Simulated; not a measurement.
# SiGe (ordered alloy on diamond lattice): testing the settings of Wannier runs

Aim: run 3 Wannier inputs for SiGe (ordered alloy on diamond lattice) as typed, and read from each log whether it ends well.

Program: an electronic-structure code. Level of theory: plane waves, PAW; the settings change from run to run, as each input shows. These are calculated values, not measurements.

2 further runs of the same task are left out: 2 that didn't finish. Runs told in other sessions of the task aren't counted.

### 1 The starting structure

It takes space group R-3m (No. 166, trigonal). The conventional cell has a = 3.925 Å, b = 3.925 Å, c = 19.232 Å, α = 90.00°, β = 90.00°, γ = 120.00°. Around Si (site symmetry 3m) lie 3 Si at 2.39 Å and 1 Ge at 2.40 Å. Around Ge (site symmetry 3m) lie 1 Si at 2.40 Å and 3 Ge at 2.42 Å.

Structure file:

```
Si Ge
1.0
     1.96272    1.13318    6.41060
    -1.96272    1.13318    6.41060
     0.00000   -2.26635    6.41060
Si Ge
2 2
Direct
  0.18612 0.18612 0.18612
  0.81388 0.81388 0.81388
  0.68898 0.68898 0.68898
  0.31102 0.31102 0.31102
```

The cell was relaxed beforehand with r2SCAN; those runs aren't shown.

### 2 Try 1

input.yaml reads:

```yaml
crystal:
  lattice:
    - [1.9627184941, 1.1331760509, 6.4105976082]
    - [-1.9627184941, 1.1331760509, 6.4105976082]
    - [0.0, -2.2663521018, 6.4105976082]
  atoms:
    - { symbol: Si, position: [0.1861189419, 0.1861189419, 0.1861189419] }
    - { symbol: Ge, position: [0.6889769731, 0.6889769731, 0.6889769731] }
    - { symbol: Si, position: [0.8138810581, 0.8138810581, 0.8138810581] }
    - { symbol: Ge, position: [0.3110230269, 0.3110230269, 0.3110230269] }
kpoints:
  mp_grid: { grid: [6, 6, 6] }
  band_path:
    path:
      - [[0.0, 0.0, 0.0], [0.5, 0.5, 0.5], [0.8125025078114, 0.1874974921886, 0.5]]
      - [[0.5, -0.1874974921886, 0.1874974921886], [0.5, -9.324024507369e-17, 1.277824430842e-17], [0.0, 0.0, 0.0], [0.3437487460943, -0.3437487460943, -4.154434923043e-18]]
      - [[0.6562512539057, -1.15801497226e-16, 0.3437487460943], [0.5, -1.15801497226e-16, 0.5], [0.0, 0.0, 0.0]]
    npoints: 10
hamiltonian:
  xc: pbe
scf:
  occupations: { method: fixed }
  n_extra_bands: 8
output:
  forces: false
  stress: false
  eigenvalues: true
  wannier:
    kmesh: [6, 6, 6]
    projections: [{ species: Si, l: s, shell: 3 }, { species: Ge, l: p, shell: 4 }]
    minimise: true
    write_hr: true
    conv_tol: 1.0e-08
    max_iter: 3000
    disentanglement: { window: [-2.45, 20.06], frozen_window: [0.55, 8.86] }
  write_density: true
  write_potential: true
  elf: true
  volumetric_format: npy
```

Launch:

```bash
> dft run input.yaml --threads 4 --pin off --max-ram 3686MiB --backend cpu --events-out ev --progress --plain --runs-dir out
```

What it wrote:

```text
Warning: RAYON_NUM_THREADS=4 ignored (pool sized by the plan → 4); use --threads N
basis.fft_grid_basis auto: the FFT boxes are laid along the combinations [[1, -1, 0], [0, 1, 0], [0, -1, 1]] of the cell's own vectors, 3.925, 6.799 and 3.925 Å long. The dense box has 27×48×27 points. Along the cell's own vectors, as sized, it would have 48×48×48, 3.16 times as many. Of the 12 symmetry operations that the crystal satisfies within crystal.symmetry.tolerance (time reversal apart; of a slab, those that keep its plane) the dense box along the cell's own vectors carries 12, and the one as laid loses 8 of those. basis.fft_grid_basis: typed keeps the cell's own vectors: state it where this run's energies or levels are differenced outside the engine with another run's, or held beside a run that keeps those vectors. Those combinations have planes normal to reciprocal vector 3, as the cell's own vectors have. Each planar average written beside output.write_density, output.write_potential has a row for each plane of the box: 27. The volumetric files lie along those combinations, not along the cell's own vectors: a cube or XSF file states them, and fields.json those of NumPy files.
scf.n_extra_bands = 8 over 18 filled bands (N_el = 36.0): the run solves 26 bands
Engine: dft, aarch64-unknown-linux-gnu
Pseudopotentials: kind: paw
Pseudopotential: Si, paw, valence charge 4, recommended cutoff 420 eV (normal), Si.paw
Pseudopotential: Ge, paw, valence charge 14, recommended cutoff 420 eV (normal), Ge.paw
Functional definition: PBE
  parameter kappa = 0.804
  parameter beta = 0.06672455060314922
  exchange = pbe_x(kappa = kappa, mu = beta*pi^2/3)
  correlation = pbe_c(beta = beta)
Crystal: 4 atoms, lattice volume = 85.547 Å³
Basis set: ecut = 420 eV, 1701 PW (Γ), FFT grids on a1−a2, a2, −a2+a3
Bands: 26, of which v1, the nominal top of the filled ones, is band 18 counted from 1 (17 counted from 0)
Symmetry: 12 space group operations
Space group: R-3m (ITA 166), of the structure as read, at distance tolerance 4.4e-5 Å
k-points: 32 of 216
Non-local potential: Si, projectors of the file, l = 0: 2, l = 1: 2, l = 2: 2
Non-local potential: Ge, projectors of the file, l = 0: 2, l = 1: 2, l = 2: 3, l = 3: 1
PAW form: soft (Blöchl's): semilocal exchange-correlation on the pseudo side does not see the compensation charge
PAW one-centre angular grid: Si, 110 points (default); XC on 64 Gauss nodes
PAW one-centre angular grid: Ge, 590 points (default); XC on 64 Gauss nodes
Initial density: superposition of atomic densities (neutral atoms: chi_scale 0, normalization atom), corrected by the library's trained network
Initial wavefunctions: pseudopotential atomic-orbital guess
Functional: x = pbe(κ = 0.804, μ = 0.2195149727645171), c = pbe(β = 0.06672455060314922)
SCF iter   1: F=—  HF=-9861.451570 eV  |F-HF|=—  |Δ(HF+E_count)|=         —  Δρ=1.19e-3  dr2=1.09e-3  ethr=1.77e-3  ⟨swp⟩=4.1  Hψ=3271  notcnv=0  defer=185
preconditioner: auto → Resta (q_TF=auto, 2.362 Å⁻¹)  ε∞=3.8  [insulator: Δε(μ)=0.513 eV  Ē_g=9.640 eV  n_scr=22 (ndim 8)  ℏωp=16.1 eV  f_vac=0.004  ε∞_Penn≈3.8]
SCF iter   2: F=—  HF=-9861.450992 eV  |F-HF|=—  |Δ(HF+E_count)|=   5.78e-4  Δρ=7.48e-4  dr2=3.13e-4  ethr=3.04e-6  ⟨swp⟩=2.0  Hψ=1728  notcnv=0  defer=192
SCF iter   3: F=—  HF=-9861.450944 eV  |F-HF|=—  |Δ(HF+E_count)|=   4.80e-5  Δρ=3.72e-4  dr2=9.76e-5  ethr=8.70e-7  ⟨swp⟩=2.0  Hψ=1080  notcnv=0  defer=187
SCF iter   4: F=—  HF=-9861.450979 eV  |F-HF|=—  |Δ(HF+E_count)|=   3.55e-5  Δρ=1.40e-4  dr2=1.63e-5  ethr=2.71e-7  ⟨swp⟩=2.7  Hψ=1375  notcnv=0  defer=133
SCF iter   5: F=—  HF=-9861.450982 eV  |F-HF|=—  |Δ(HF+E_count)|=   2.07e-6  Δρ=5.17e-5  dr2=1.67e-6  ethr=4.52e-8  ⟨swp⟩=3.0  Hψ=1384  notcnv=0  defer=154
SCF iter   6: F=-9861.450981 eV  HF=-9861.450981 eV  |F-HF|=9.68e-9  |Δ(HF+E_count)|=   2.65e-7  Δρ=2.63e-6  dr2=6.31e-9  ethr=2.78e-10  ⟨swp⟩=7.6  Hψ=4216  notcnv=0
SCF 1 converged in 6 iterations: F = -9861.450981 eV  dr2 = 6.31e-9
NSCF: frozen V_eff on 73 k-points
NSCF: frozen V_eff on 35 k-points
the Wannier pass solved 35 of the 216 points of its mesh, and has the states at the others by symmetry: states obtained by the crystal's operations at points that were solved too leave a residual of 2.16e-13 eV (read by the count's bands and the next), within 8.33e-6 eV
NSCF: frozen V_eff on 35 k-points
the Wannier pass solved 35 of the 216 points of its mesh, and has the states at the others by symmetry: states obtained by the crystal's operations at points that were solved too leave a residual of 2.45e-13 eV (read by the count's bands and the next), within 8.33e-6 eV
NSCF: frozen V_eff on 35 k-points
the Wannier pass solved 35 of the 216 points of its mesh, and has the states at the others by symmetry: states obtained by the crystal's operations at points that were solved too leave a residual of 3.10e-13 eV (read by the count's bands and the next), within 8.33e-6 eV
SCF converged after 6 iterations
Free energy (F): -9861.450981 eV
Harris-Foulkes:  -9861.450981 eV  (|F-HF|=9.68e-9)
Internal energy: -9861.450981 eV  (E = F + TS)
E sigma→0 (E₀):  -9861.450981 eV
Fermi energy:    7.553380 eV
--- Per-component energies (eV) ---
  E_band       = -304.232392
  E_kinetic    = 303.716845
  E_local      = -6115.195159  (includes V_loc(G=0)·N_el)
  E_nonlocal   = 889.473949
  E_hartree    = 2736.309914
  E_xc         = -261.542771
  E_vxc        = -222.787094  (∫ρ·V_xc dr)
  E_paw        = -5065.895662  (= ΣΔE_a)
  E_vpaw       = -632.062569  (= ΣTr[D̂ρ^β])
  E_aug_tail   = 0.000802  (compensation charges beyond the density's cutoff)
  E_ewald      = -2348.318900
  E_smearing   = -0.000000  (= −TS)
  E_closure    = -0.000000  (closes the sum)
  Σ components = -9861.450981   (vs F -9861.450981, Δ=0.00e0)
--- Band table (eV; the first three rows and the last of 32) ---
  k-point 0: bands = ["-17.0550", "-17.0550", "-16.9738", "-16.9738", "-16.8996", "-16.8995", "-16.7799", "-16.7799", "-16.7441", "-16.7441", "-4.9716", "-2.6386", "0.1486", "6.0394", "6.0394", "7.4339", "7.5534", "7.5534", "8.0611", "9.2084", "9.8547", "9.8547", "10.1282", "11.0643", "11.0643", "14.5260"]
  k-point 1: bands = ["-17.0611", "-17.0548", "-16.9667", "-16.9560", "-16.9085", "-16.8888", "-16.7979", "-16.7925", "-16.7412", "-16.7339", "-4.6501", "-2.3704", "0.2793", "4.2691", "5.1600", "5.6536", "6.7164", "6.7338", "9.1928", "9.7307", "10.2475", "10.9819", "11.3060", "11.8132", "12.0722", "14.3553"]
  k-point 2: bands = ["-17.0675", "-17.0425", "-16.9662", "-16.9391", "-16.9229", "-16.8504", "-16.8271", "-16.8023", "-16.7532", "-16.7236", "-3.7190", "-1.7420", "0.1176", "2.5539", "3.0413", "5.1212", "5.2904", "5.7334", "8.7578", "9.5437", "11.0143", "12.1488", "12.5458", "13.3344", "13.9105", "14.2926"]
  k-point 31: bands = ["-17.0550", "-17.0550", "-16.9738", "-16.9738", "-16.8997", "-16.8992", "-16.7799", "-16.7799", "-16.7441", "-16.7441", "-4.4811", "-3.8030", "2.8801", "3.3858", "6.2854", "6.2854", "6.9480", "6.9480", "8.7553", "8.8766", "10.5593", "10.5593", "11.4498", "11.4498", "13.4042", "13.8756"]
Error: a combination of the trial orbitals is all but absent from the optimal subspace at ik = 0: its weight there is 1.8e-15 of the largest combination's or less, which the computation cannot tell from zero, so that the projections give no starting gauge (the trial orbitals are those of output.wannier.projections, and ik = 0 is k-point 1 of the .win and .amn files); move output.wannier.disentanglement.frozen_window, whose bands are always kept in the subspace
```

It took 14 s on 4 threads of Arm Neoverse V1, shared host; peak memory 0.6 GiB.

Diagnosis: The run stopped with an error. Some combination of the trial orbitals has almost no weight, at one k point, in the states chosen from the window. To mend it, choose trial orbitals that match the bands, or move the windows as the message advises.

### 3 Try 2

input.yaml, as its differences from that of step 2:

```diff
@@ -19,3 +19,3 @@
 hamiltonian:
-  xc: pbe
+  xc: r2scan
 scf:
@@ -34,6 +34,2 @@
     max_iter: 3000
-    disentanglement: { window: [-2.45, 20.06], frozen_window: [0.55, 8.86] }
-  write_density: true
-  write_potential: true
-  elf: true
-  volumetric_format: npy
+    disentanglement: { window: [-2.59, 20.16], frozen_window: [0.41, 8.96] }
```

Launch:

```bash
> dft run input.yaml --threads 4 --pin off --max-ram 3686MiB --backend cpu --events-out ev --progress --plain --runs-dir out
```

What it wrote:

```text
Warning: RAYON_NUM_THREADS=4 ignored (pool sized by the plan → 4); use --threads N
basis.fft_grid_basis auto: the FFT boxes are laid along the combinations [[1, 0, -1], [0, 1, -1], [0, 0, 1]] of the cell's own vectors, 3.925, 3.925 and 6.799 Å long. The dense box has 30×30×50 points. Along the cell's own vectors, as sized, it would have 50×50×50, 2.78 times as many. Of the 12 symmetry operations that the crystal satisfies within crystal.symmetry.tolerance (time reversal apart; of a slab, those that keep its plane) the dense box along the cell's own vectors carries 12, and the one as laid loses 8 of those. basis.fft_grid_basis: typed keeps the cell's own vectors: state it where this run's energies or levels are differenced outside the engine with another run's, or held beside a run that keeps those vectors.
scf.n_extra_bands = 8 over 18 filled bands (N_el = 36.0): the run solves 26 bands
[... 2 set-up lines as earlier in the session ...]
Pseudopotential: Si, paw, valence charge 4, recommended cutoff 500 eV (meta_gga), Si.paw
Pseudopotential: Ge, paw, valence charge 14, recommended cutoff 500 eV (meta_gga), Ge.paw
Functional definition: r2SCAN
  parameter k0 = 0.174
  parameter k1 = 0.065
  parameter a1 = 4.9479
  exchange = r2scan_x(k0 = k0, k1 = k1, a1 = a1)
  correlation = r2scan_c
Crystal: 4 atoms, lattice volume = 85.547 Å³
Basis set: ecut = 500 eV, 2135 PW (Γ), FFT grids on a1−a3, a2−a3, a3, exchange–correlation on 120×120×200 points (64 copies of the dense FFT grid, shifted against one another)
Bands: 26, of which v1, the nominal top of the filled ones, is band 18 counted from 1 (17 counted from 0)
[... 2 set-up lines as earlier in the session ...]
k-points: 32 of 216
[... 3 set-up lines as earlier in the session ...]
PAW frozen core: Si, regenerated for the run's functional (the file was generated under x = pbe(κ = 0.804, μ = 0.2195149727645171), c = pbe(β = 0.06672455060314922))
PAW frozen core: Ge, regenerated for the run's functional (the file was generated under x = pbe(κ = 0.804, μ = 0.2195149727645171), c = pbe(β = 0.06672455060314922))
PAW one-centre angular grid: Si, 302 points (default); XC on 160 Gauss nodes
PAW one-centre angular grid: Ge, 590 points (default); XC on 160 Gauss nodes
[... 2 set-up lines as earlier in the session ...]
Functional: x = r2scan, c = r2scan; τ floored in thin density (d = 2e-4 eV/Å³)
SCF iter   1: F=—  HF=-9883.842102 eV  |F-HF|=—  |Δ(HF+E_count)|=         —  Δρ=5.43e-3  dr2=2.24e-2  dr2_τ=1.59e-2  ethr=1.77e-3  ⟨swp⟩=4.0  Hψ=3279  notcnv=0  defer=184
preconditioner: auto → Resta (q_TF=auto, 2.362 Å⁻¹)  ε∞=3.5  [insulator: Δε(μ)=0.781 eV  Ē_g=10.245 eV  n_scr=22 (ndim 8)  ℏωp=16.1 eV  f_vac=0.004  ε∞_Penn≈3.5]
SCF iter   2: F=—  HF=-9883.863424 eV  |F-HF|=—  |Δ(HF+E_count)|=   2.13e-2  Δρ=1.90e-3  dr2=2.83e-3  dr2_τ=3.65e-5  ethr=6.22e-5  ⟨swp⟩=2.2  Hψ=1736  notcnv=0  defer=191
SCF iter   3: F=—  HF=-9883.862928 eV  |F-HF|=—  |Δ(HF+E_count)|=   4.96e-4  Δρ=1.23e-3  dr2=9.10e-4  dr2_τ=8.73e-6  ethr=7.87e-6  ⟨swp⟩=2.0  Hψ=1398  notcnv=0  defer=192
SCF iter   4: F=—  HF=-9883.862811 eV  |F-HF|=—  |Δ(HF+E_count)|=   1.17e-4  Δρ=1.52e-4  dr2=1.21e-5  dr2_τ=1.13e-7  ethr=2.53e-6  ⟨swp⟩=2.0  Hψ=951  notcnv=0  defer=192
SCF iter   5: F=—  HF=-9883.862815 eV  |F-HF|=—  |Δ(HF+E_count)|=   4.25e-6  Δρ=2.80e-5  dr2=6.96e-7  dr2_τ=5.51e-9  ethr=3.37e-8  ⟨swp⟩=2.0  Hψ=1264  notcnv=0  defer=115
SCF iter   6: F=-9883.862815 eV  HF=-9883.862815 eV  |F-HF|=5.32e-9  |Δ(HF+E_count)|=   8.61e-8  Δρ=4.77e-6  dr2=1.70e-8  dr2_τ=1.87e-10  ethr=2.78e-10  ⟨swp⟩=9.5  Hψ=3812  notcnv=0
SCF 1 converged in 6 iterations: F = -9883.862815 eV  dr2 = 1.70e-8
NSCF: frozen V_eff on 73 k-points
NSCF: frozen V_eff on 35 k-points
the Wannier pass solved 35 of the 216 points of its mesh, and has the states at the others by symmetry: states obtained by the crystal's operations at points that were solved too leave a residual of 2.26e-13 eV (read by the count's bands and the next), within 8.33e-6 eV
NSCF: frozen V_eff on 35 k-points
the Wannier pass solved 35 of the 216 points of its mesh, and has the states at the others by symmetry: states obtained by the crystal's operations at points that were solved too leave a residual of 3.10e-13 eV (read by the count's bands and the next), within 8.33e-6 eV
NSCF: frozen V_eff on 35 k-points
the Wannier pass solved 35 of the 216 points of its mesh, and has the states at the others by symmetry: states obtained by the crystal's operations at points that were solved too leave a residual of 4.11e-13 eV (read by the count's bands and the next), within 8.33e-6 eV
SCF converged after 6 iterations
Free energy (F): -9883.862815 eV
Harris-Foulkes:  -9883.862815 eV  (|F-HF|=5.32e-9)
Internal energy: -9883.862815 eV  (E = F + TS)
E sigma→0 (E₀):  -9883.862815 eV
Fermi energy:    7.409616 eV
--- Per-component energies (eV) ---
  E_band       = -324.778394
  E_kinetic    = 302.926334
  E_local      = -6118.018175  (includes V_loc(G=0)·N_el)
  E_nonlocal   = 890.242119
  E_hartree    = 2740.588723
  E_xc         = -241.285564
  E_vxc        = -235.399111  (∫ρ·V_xc dr)
  E_paw        = -5107.673000  (= ΣΔE_a)
  E_vpaw       = -657.215697  (= ΣTr[D̂ρ^β])
  E_aug_tail   = 0.000044  (compensation charges beyond the density's cutoff)
  E_vtau       = 11.505943  (kinetic-family band-sum trace: ∫τ·v_τ [+ j·A + Jᵃ·Aᵃ] dr)
  E_ewald      = -2348.318900
  E_core_change = -2.324397  (= ΣΔE_core)
  E_smearing   = -0.000000  (= −TS)
  E_closure    = -0.000000  (closes the sum)
  Σ components = -9883.862815   (vs F -9883.862815, Δ=0.00e0)
--- Band table (eV; the first three rows and the last of 32) ---
  k-point 0: bands = ["-17.8048", "-17.8048", "-17.7173", "-17.7173", "-17.6421", "-17.6418", "-17.5109", "-17.5109", "-17.4781", "-17.4781", "-5.6548", "-3.2159", "-0.2773", "5.8266", "5.8266", "7.2972", "7.4096", "7.4096", "8.2260", "9.5630", "9.9053", "9.9053", "10.1994", "11.1616", "11.1616", "15.0519"]
  k-point 1: bands = ["-17.8111", "-17.8046", "-17.7103", "-17.6984", "-17.6511", "-17.6305", "-17.5306", "-17.5252", "-17.4742", "-17.4667", "-5.3169", "-2.9329", "-0.1375", "4.0165", "4.9993", "5.4237", "6.5306", "6.5785", "9.2988", "9.8551", "10.4023", "11.1027", "11.5766", "12.0139", "12.2190", "14.6664"]
  k-point 2: bands = ["-17.8177", "-17.7918", "-17.7108", "-17.6827", "-17.6631", "-17.5889", "-17.5613", "-17.5363", "-17.4868", "-17.4559", "-4.3381", "-2.2692", "-0.3010", "2.2575", "2.7246", "4.8660", "5.0788", "5.4934", "8.8505", "9.6565", "11.2284", "12.3642", "12.7584", "13.6226", "14.1811", "14.6805"]
  k-point 31: bands = ["-17.8048", "-17.8048", "-17.7173", "-17.7173", "-17.6423", "-17.6415", "-17.5109", "-17.5109", "-17.4781", "-17.4781", "-5.1245", "-4.4545", "2.6069", "3.1151", "6.0984", "6.0984", "6.7626", "6.7626", "8.9437", "9.0489", "10.6614", "10.6614", "11.5479", "11.5479", "13.8183", "14.2877"]
Error: a combination of the trial orbitals is all but absent from the optimal subspace at ik = 0: its weight there is 1.8e-15 of the largest combination's or less, which the computation cannot tell from zero, so that the projections give no starting gauge (the trial orbitals are those of output.wannier.projections, and ik = 0 is k-point 1 of the .win and .amn files); move output.wannier.disentanglement.frozen_window, whose bands are always kept in the subspace
```

It took 20 s on 4 threads of Arm Neoverse V1, shared host; peak memory 0.78 GiB.

Diagnosis: The run stopped with an error. Some combination of the trial orbitals has almost no weight, at one k point, in the states chosen from the window. Cure: choose trial orbitals that match the bands, or move the windows as the message advises.

### 4 Try 3

input.yaml, as its differences from that of step 3:

```diff
@@ -19,6 +19,6 @@
 hamiltonian:
-  xc: r2scan
+  xc: pbe
 scf:
   occupations: { method: fixed }
-  n_extra_bands: 8
+  n_extra_bands: 16
 output:
@@ -29,3 +29,7 @@
     kmesh: [6, 6, 6]
-    projections: [{ species: Si, l: s, shell: 3 }, { species: Ge, l: p, shell: 4 }]
+    projections:
+      - { species: Ge, l: s, shell: 4 }
+      - { species: Ge, l: p, shell: 4 }
+      - { species: Si, l: s, shell: 3 }
+      - { species: Si, l: p, shell: 3 }
     minimise: true
@@ -33,3 +37,3 @@
     conv_tol: 1.0e-08
-    max_iter: 3000
-    disentanglement: { window: [-2.59, 20.16], frozen_window: [0.41, 8.96] }
+    max_iter: 1000
+    disentanglement: { window: [-0.45, 12.06], frozen_window: [-4.45, 16.06] }
```

Launch:

```bash
> dft run input.yaml --threads 4 --pin off --max-ram 3686MiB --backend cpu --events-out ev --progress --plain --runs-dir out
```

What it wrote:

```text
Error: invalid value for `output.wannier.disentanglement.frozen_window`: [-4.45, 16.06] eV must nest inside the outer window [-0.45, 12.06] eV
```

It took 0.06 s on 4 threads of Arm Neoverse V1, shared host; peak memory 0.075 GiB.

Diagnosis: Refused before any calculation. The frozen window reaches beyond the outer window. To mend it, keep the frozen window inside the outer one.

### 5 Summary

```tsv
try	settings	ended	fault	time
1	PBE, 8 functions, 6×6×6, window -2.45 to 20.06 eV, frozen 0.55 to 8.86 eV	stopped by an error	some combination of the trial orbitals has almost no weight, at one k point, in the states chosen from the window	14 s
2	r2SCAN, 8 functions, 6×6×6, window -2.59 to 20.16 eV, frozen 0.41 to 8.96 eV	stopped by an error	some combination of the trial orbitals has almost no weight, at one k point, in the states chosen from the window	20 s
3	PBE, 16 functions, 6×6×6, window -0.45 to 12.06 eV, frozen -4.45 to 16.06 eV	refused	the frozen window reaches beyond the outer window	0.06 s
```

In words: 2 stopped by an error, 1 refused. No run passed without a fault or warning, so no result is quoted.
